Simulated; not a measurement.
# YbI3 (Fm-3m): single point with PBE

Aim: the single point of YbI3 with PBE.

Program: an electronic-structure code. These are calculated values, not measurements. Logs are shortened: lines on timing, memory, paths and dates and some standing lists are left out, and cuts for length are marked.

## 1. The crystal as given

Symmetry: Fm-3m, No. 225, cubic system. Conventional cell: a = 7.210 Å, b = 7.210 Å, c = 7.210 Å, α = 90.00°, β = 90.00°, γ = 90.00°. Yb (site symmetry m-3m) has 8 I at 3.12 Å as nearest neighbours. I (site symmetry m-3m) has 8 I at 3.12 Å as nearest neighbours. I (site symmetry -43m) is surrounded by 4 Yb at 3.12 Å and 4 I at 3.12 Å.

The cell comes from a database or a generator and needn't be the stable form of this composition.

## 2. Single point, PBE, collinear spin, ferromagnetic start

The input, input.yaml:

```yaml
crystal:
  lattice:
    - [0.0, 3.60521115, 3.60521115]
    - [3.60521115, 0.0, 3.60521115]
    - [3.60521115, 3.60521115, 0.0]
  atoms:
    - { symbol: Yb, position: [0.0, 0.0, 0.0], spin: 2.5 }
    - { symbol: I, position: [0.5, 0.5, 0.5] }
    - { symbol: I, position: [0.25, 0.25, 0.25] }
    - { symbol: I, position: [0.75, 0.75, 0.75] }
hamiltonian:
  xc: pbe
  pseudopotentials: { kind: paw }
magnetization:
  spin_polarized: true
kpoints:
  mp_grid: { grid: [7, 7, 7] }
scf:
  occupations: { method: fermi_dirac, width: 0.05 }
output:
  forces: true
  stress: true
  eigenvalues: true
```

Potentials or basis: built-in PAW.

The run is started by

```sh
$ dft run input.yaml --threads 2 --pin off --max-ram 5120MiB --backend cpu --events-out ev --progress --plain --runs-dir out
```

Standard output:

```text
Warning: where an SCF of this run starts from atoms to list the orders of its open shells, Yb (site 0, from 0) starts with 0.44 μB on its 4f shell and 0.44 μB on its 5d shell, in the place of the 2.50 μB that the deck gives it: its open shells can hold no more by Hund's first rule. To start from spheres of the given moment, type scf.initial_density.shell_occupations: []
Warning: RAYON_NUM_THREADS=2 ignored (pool sized by the plan → 2); use --threads N
Engine: dft, x86_64-unknown-linux-gnu
Pseudopotentials: kind: paw
Pseudopotential: Yb, paw, valence charge 24, recommended cutoff 420 eV (normal), Yb.paw
Pseudopotential: I, paw, valence charge 17, recommended cutoff 420 eV (normal), I.paw
Functional definition: PBE
  parameter kappa = 0.804
  parameter beta = 0.06672455060314922
  exchange = pbe_x(kappa = kappa, mu = beta*pi^2/3)
  correlation = pbe_c(beta = beta)
Crystal: 4 atoms, lattice volume = 93.718 Å³
Basis set: ecut = 420 eV, 1837 PW (Γ), exchange–correlation on 72×72×72 points (8 copies of the dense FFT grid, shifted against one another)
Bands: 47, of which v1, the nominal top of the filled ones, is band 38 counted from 1 (37 counted from 0)
Symmetry: 48 space group operations
Space group: Fm-3m (ITA 225), of the structure as read, at distance tolerance 4.5e-5 Å
Magnetic group: BNS 225.116 (UNI 1618), of the structure as read, at distance tolerance 4.5e-5 Å
k-points: 20 of 343
Non-local potential: Yb, projectors of the file, l = 0: 3, l = 1: 2, l = 2: 2, l = 3: 3
Non-local potential: I, projectors of the file, l = 0: 2, l = 1: 2, l = 2: 2, l = 3: 2
PAW form: soft (Blöchl's): semilocal exchange-correlation on the pseudo side does not see the compensation charge
PAW one-centre angular grid: Yb, 590 points (default); XC on 64 Gauss nodes
PAW one-centre angular grid: I, 590 points (default); XC on 64 Gauss nodes
Initial density: superposition of atomic densities (chi_scale 0.1, normalization cell)
Starting moments: Σ|m| = 2.5 μB on 1 of 4 sites
Initial wavefunctions: pseudopotential atomic-orbital guess
Functional: x = pbe(κ = 0.804, μ = 0.2195149727645171), c = pbe(β = 0.06672455060314922)
iter 1 solved again at ethr=2.44e-4 eV; its pass at ethr=3.10e-3 eV (dr2=1.83e-1 eV) is discarded
SCF iter   1: F=—  HF=-36333.968553 eV  |F-HF|=—  |Δ(HF+E_count)|=         —  Δρ=1.87e-2 (↑1.87e-2 ↓1.32e-2)  dr2=1.82e-1  dr2_m=1.59e-1  M=0.266 μB ∫|m|=0.272 μB  β_m=0.30  ethr=2.44e-4  ⟨swp⟩=2.3  Hψ=11533  notcnv=0
Mixer restart at iter 1: flushing history
preconditioner: auto → Kerker (q_TF=auto, 2.629 Å⁻¹)  [metal: Δε(μ)=0.004 eV  Ē_g=11.551 eV  σ=0.050 eV  W_gap=0.02  n_scr=26 (ndim 8)  ℏωp=25.2 eV  f_vac=0.000  D(μ)=4.67/eV (n_scr^D=50)]
spin=Collinear: Kerker preconditioning applied to the charge; magnetization (m = ρ↑ − ρ↓) channel mixes plain (no charge-response kernel on spin).
SCF iter   2: F=—  HF=-36333.967142 eV  |F-HF|=—  |Δ(HF+E_count)|=   1.41e-3  Δρ=1.33e-2 (↑1.33e-2 ↓1.17e-2)  dr2=1.06e-1  dr2_m=9.98e-2  M=0.229 μB ∫|m|=0.233 μB  β_m=0.65  ethr=2.42e-4  ⟨swp⟩=2.1  Hψ=2573  notcnv=0
SCF iter   3: F=—  HF=-36334.118687 eV  |F-HF|=—  |Δ(HF+E_count)|=   1.52e-1  Δρ=7.14e-3 (↑7.14e-3 ↓5.04e-3)  dr2=9.93e-2  dr2_m=1.19e-3  M=0.155 μB ∫|m|=0.155 μB  β_m=0.48  ethr=1.41e-4  ⟨swp⟩=3.2  Hψ=4512  notcnv=0  defer=53
SCF iter   4: F=—  HF=-36333.999592 eV  |F-HF|=—  |Δ(HF+E_count)|=   1.19e-1  Δρ=2.38e-3 (↑1.29e-3 ↓2.38e-3)  dr2=1.10e-2  dr2_m=3.77e-4  M=0.108 μB ∫|m|=0.110 μB  β_m=0.74  ethr=1.32e-4  ⟨swp⟩=3.0  Hψ=4558  notcnv=0  defer=82
SCF iter   5: F=—  HF=-36334.002650 eV  |F-HF|=—  |Δ(HF+E_count)|=   3.06e-3  Δρ=2.20e-3 (↑4.33e-4 ↓2.20e-3)  dr2=5.45e-3  dr2_m=1.25e-3  M=0.078 μB ∫|m|=0.080 μB  β_m=0.87  ethr=1.47e-5  ⟨swp⟩=2.0  Hψ=2644  notcnv=0  defer=82
SCF iter   6: F=—  HF=-36334.003663 eV  |F-HF|=—  |Δ(HF+E_count)|=   1.01e-3  Δρ=6.50e-4 (↑4.78e-4 ↓6.50e-4)  dr2=1.23e-3  dr2_m=5.88e-5  M=0.025 μB ∫|m|=0.029 μB  β_m=0.94  ethr=7.27e-6  ⟨swp⟩=2.0  Hψ=3666  notcnv=0  defer=82
SCF iter   7: F=—  HF=-36334.003756 eV  |F-HF|=—  |Δ(HF+E_count)|=   9.25e-5  Δρ=6.24e-4 (↑6.24e-4 ↓5.14e-4)  dr2=2.47e-5  dr2_m=2.73e-4  M=0.027 μB ∫|m|=0.027 μB  β_m=0.97  ethr=1.65e-6  ⟨swp⟩=2.0  Hψ=3590  notcnv=0  defer=82
SCF iter   8: F=—  HF=-36334.003757 eV  |F-HF|=—  |Δ(HF+E_count)|=   1.37e-6  Δρ=3.89e-4 (↑3.89e-4 ↓1.17e-4)  dr2=1.14e-4  dr2_m=5.19e-5  M=0.014 μB ∫|m|=0.014 μB  β_m=0.98  ethr=3.30e-8  ⟨swp⟩=2.6  Hψ=4068  notcnv=0  defer=82
SCF iter   9: F=—  HF=-36334.003795 eV  |F-HF|=—  |Δ(HF+E_count)|=   3.80e-5  Δρ=1.68e-4 (↑1.68e-4 ↓1.21e-4)  dr2=6.09e-6  dr2_m=1.76e-5  M=0.007 μB ∫|m|=0.007 μB  β_m=0.99  ethr=3.30e-8  ⟨swp⟩=3.0  Hψ=3711  notcnv=0  defer=82
SCF iter  10: F=—  HF=-36334.003795 eV  |F-HF|=—  |Δ(HF+E_count)|=   1.45e-7  Δρ=9.25e-5 (↑7.16e-5 ↓9.25e-5)  dr2=5.24e-7  dr2_m=5.74e-6  M=0.004 μB ∫|m|=0.004 μB  β_m=1.00  ethr=8.12e-9  ⟨swp⟩=2.8  Hψ=3864  notcnv=0  defer=82
SCF iter  11: F=—  HF=-36334.003795 eV  |F-HF|=—  |Δ(HF+E_count)|=   2.48e-8  Δρ=2.63e-5 (↑5.51e-6 ↓2.63e-5)  dr2=5.89e-7  dr2_m=1.66e-7  M=0.001 μB ∫|m|=0.001 μB  β_m=1.00  ethr=6.98e-10  ⟨swp⟩=3.0  Hψ=4035  notcnv=0  defer=82
SCF iter  12: F=—  HF=-36334.003796 eV  |F-HF|=—  |Δ(HF+E_count)|=   1.16e-6  Δρ=5.25e-6 (↑5.25e-6 ↓2.17e-6)  dr2=4.56e-8  dr2_m=2.87e-9  M=-0.000 μB ∫|m|=0.000 μB  β_m=1.00  ethr=6.98e-10  ⟨swp⟩=3.0  Hψ=3628  notcnv=0  defer=82
iter 13 did not close the SCF: its close was put off for a magnetic moment that had not settled (scf_convergence_deferred on its scf_iter line)
SCF iter  13: F=-36334.003796 eV  HF=-36334.003796 eV  |F-HF|=1.15e-8  |Δ(HF+E_count)|=   6.89e-8  Δρ=3.36e-6 (↑7.55e-7 ↓3.36e-6)  dr2=1.46e-8  dr2_m=1.89e-9  M=-0.000 μB ∫|m|=0.000 μB  β_m=0.99  ethr=6.08e-11  ⟨swp⟩=10.1  Hψ=10300  notcnv=0
SCF iter  14: F=-36334.003796 eV  HF=-36334.003796 eV  |F-HF|=8.73e-8  |Δ(HF+E_count)|=   6.69e-9  Δρ=4.11e-6 (↑3.97e-6 ↓4.11e-6)  dr2=6.74e-8  dr2_m=4.97e-12  M=-0.000 μB ∫|m|=0.000 μB  ethr=1.95e-11  ⟨swp⟩=2.7  Hψ=6110  notcnv=0
SCF 1 converged in 14 iterations: F = -36334.003796 eV  dr2 = 6.74e-8
WARN: the starting moments were not kept: the SCF closed with an absolute magnetisation of 1.7e-5 μB, where they sum to 2.5 μB in size (1 site). That is at most 0.1 of that sum. Measured as dr2_m measures the in/out step, that magnetisation stands 3.8e-10 eV from none, at or under the dr2_threshold of 1.0e-7 eV: it is no larger than a step whose dr2_m would equal this threshold. The system may hold no moment; this SCF shows only that its start led to no more than that. To try another start: raise the starting moments (crystal.atoms[].spin, magnetization.per_species, magnetization.initial_magnetization, or on a non-collinear deck that types none of these the spinor_matrix: blocks that start its atoms; where the total moment is fixed, keep their sum and leave initial_magnetization as it is; typed ones take the place of any that the run laid by itself, positive ones on a crystal's lanthanoids without a Hubbard term where scf.initial_density.shell_occupations: [] is typed) or, if the notice of its spin-set hold's release reads "site moments contracting" or "site moments show no strong build", lengthen the hold (scf.mixing.spin_hold: { on: { confirm: 4 } }). Each may lead to a state that holds a moment. A second SCF, from the converged charge density, with the starting moments and any scf.initial_density.shell_occupations laid on it anew, would have followed, and was not run: the deck does not ask for one (magnetization.retry_lost_moments is false, the default). To let it run, set magnetization.retry_lost_moments: true and run the deck again, where that key's refused combinations let it; where memory then withholds it, that run's warning says so.
SCF converged after 14 iterations
Magnetization: -0.0000 μB (37.5000 up, 37.5000 down)
Absolute magnetization: 0.0000 μB (∫|ρ↑−ρ↓|, with the PAW one-centre terms)
Spin contamination: 0.0000 ħ² per cell (⟨S²⟩ above its minimum at these occupations)
Per-site moments (μB) at R_I (Å): [(-1.2468533927653177e-5, 1.2879093322866006), (-1.768476808663887e-6, 1.2879093322866006), (-1.14720929636013e-6, 1.2879093322866006), (-1.147209296368204e-6, 1.2879093322866006)]
Free energy (F): -36334.003796 eV
Harris-Foulkes:  -36334.003796 eV  (|F-HF|=8.73e-8)
Internal energy: -36333.970084 eV  (E = F + TS)
E sigma→0 (E₀):  -36333.986940 eV
Entropy (-TS):   -0.033713 eV (-8.428 meV/atom)
Fermi energy:    15.370214 eV
--- Per-component energies (eV) ---
  E_band       = -603.059252
  E_kinetic    = 945.233254
  E_local      = -9583.062240  (includes V_loc(G=0)·N_el)
  E_nonlocal   = 268.560955
  E_hartree    = 4745.451610
  E_xc         = -559.435049
  E_vxc        = -605.361833  (∫ρ·V_xc dr)
  E_paw        = -21795.123096  (= ΣΔE_a)
  E_vpaw       = -1119.354691  (= ΣTr[D̂ρ^β])
  E_aug_tail   = 0.000099  (compensation charges beyond the density's cutoff)
  E_ewald      = -10355.595617
  E_smearing   = -0.033713  (= −TS)
  E_closure    = 0.000000  (closes the sum)
  Σ components = -36334.003796   (vs F -36334.003796, Δ=0.00e0)
--- Forces (eV/Å), atoms counted from 1 ---
  atom   1  Yb    -0.00000000     0.00000000    -0.00000000
  atom   2  I      0.00000000    -0.00000000    -0.00000000
  atom   3  I     -0.00000000    -0.00000000    -0.00000000
  atom   4  I      0.00000000    -0.00000000     0.00000000
  max |Σ_I F_I| component: 2.24e-18 eV/Å
--- Stress (GPa, compression-positive) ---
       25.821578      -0.000000      -0.000000
       -0.000000      25.821578      -0.000000
        0.000000       0.000000      25.821578
  P = ⅓ Tr σ = 25.8216 GPa (258.216 kbar)
--- Band table (eV; the first three rows and the last of 40) ---
  k-point 0 ↑: bands = ["-36.0710", "-30.1660", "-30.1660", "-30.1635", "-30.1635", "-30.1635", "-30.1613", "-30.1613", "-30.1613", "-30.1555", "-30.1555", "-29.8906", "-29.8906", "-29.8906", "-29.8861", "-29.8861", "-8.4246", "-8.4246", "-8.4246", "-0.6120", "2.8194", "4.1747", "10.0383", "10.0383", "10.0383", "10.6869", "10.6869", "10.6869", "14.3777", "14.3777", "14.3777", "14.9256", "14.9256", "14.9256", "14.9323", "15.0627", "15.0627", "15.0627", "16.2830", "16.2830", "19.1042", "21.6654", "21.6654", "21.6654", "23.8290", "23.8290", "23.8290"]
  k-point 1 ↑: bands = ["-36.0710", "-30.1655", "-30.1655", "-30.1637", "-30.1635", "-30.1635", "-30.1614", "-30.1614", "-30.1611", "-30.1560", "-30.1560", "-29.8907", "-29.8906", "-29.8906", "-29.8862", "-29.8862", "-8.4322", "-8.4253", "-8.4253", "-0.4571", "2.6789", "3.9447", "9.7302", "9.8351", "9.8351", "10.8892", "10.8892", "11.7999", "13.8177", "14.2909", "14.2909", "14.9231", "14.9231", "14.9259", "14.9387", "15.0100", "15.0100", "15.0222", "16.8433", "16.8433", "19.7735", "21.5126", "21.5126", "21.8163", "22.7507", "23.1947", "23.1947"]
  k-point 2 ↑: bands = ["-36.0710", "-30.1640", "-30.1640", "-30.1634", "-30.1634", "-30.1634", "-30.1616", "-30.1616", "-30.1610", "-30.1575", "-30.1575", "-29.8909", "-29.8904", "-29.8904", "-29.8862", "-29.8862", "-8.4491", "-8.4270", "-8.4270", "-0.0219", "2.2630", "3.4805", "9.5384", "9.5384", "9.9073", "11.1867", "11.1867", "12.5182", "14.0878", "14.2201", "14.2201", "14.9216", "14.9216", "14.9265", "14.9722", "14.9794", "14.9794", "15.0511", "18.0498", "18.0498", "19.8396", "20.5326", "21.2226", "21.2226", "21.9982", "21.9982", "23.8994"]
  k-point 19 ↓: bands = ["-36.0709", "-30.1636", "-30.1633", "-30.1629", "-30.1627", "-30.1626", "-30.1624", "-30.1624", "-30.1610", "-30.1581", "-30.1577", "-29.8909", "-29.8906", "-29.8900", "-29.8864", "-29.8863", "-8.4521", "-8.4481", "-8.4341", "1.4139", "1.6506", "2.0380", "8.1114", "9.5949", "10.5319", "11.3251", "12.9708", "13.5743", "14.0139", "14.6078", "14.6580", "14.9204", "14.9258", "14.9286", "14.9584", "15.0316", "15.2172", "15.4440", "18.3389", "19.0688", "19.8034", "19.8134", "19.9159", "19.9695", "21.5148", "21.7789", "23.0728"]
```

Wall time 2.8 s (2 threads of AMD EPYC 9R45 (Zen 5), shared host); peak memory 0.55 GiB.

Results:

| Quantity | Value |
| --- | --- |
| Free energy | -36334.0038 eV |
| Pressure | 25.8 GPa |
| Band gap on the k mesh | none (metal or under the smearing width) |
| Net moment | 0.00 μB per cell |
| Absolute moment | 0.00 μB per cell |

Caveat: spin-orbit coupling is left out, which moves the levels of the heavy elements; without U or exact exchange the f levels are misplaced, which can close gaps and shift moments and volumes; the starting moments weren't kept.
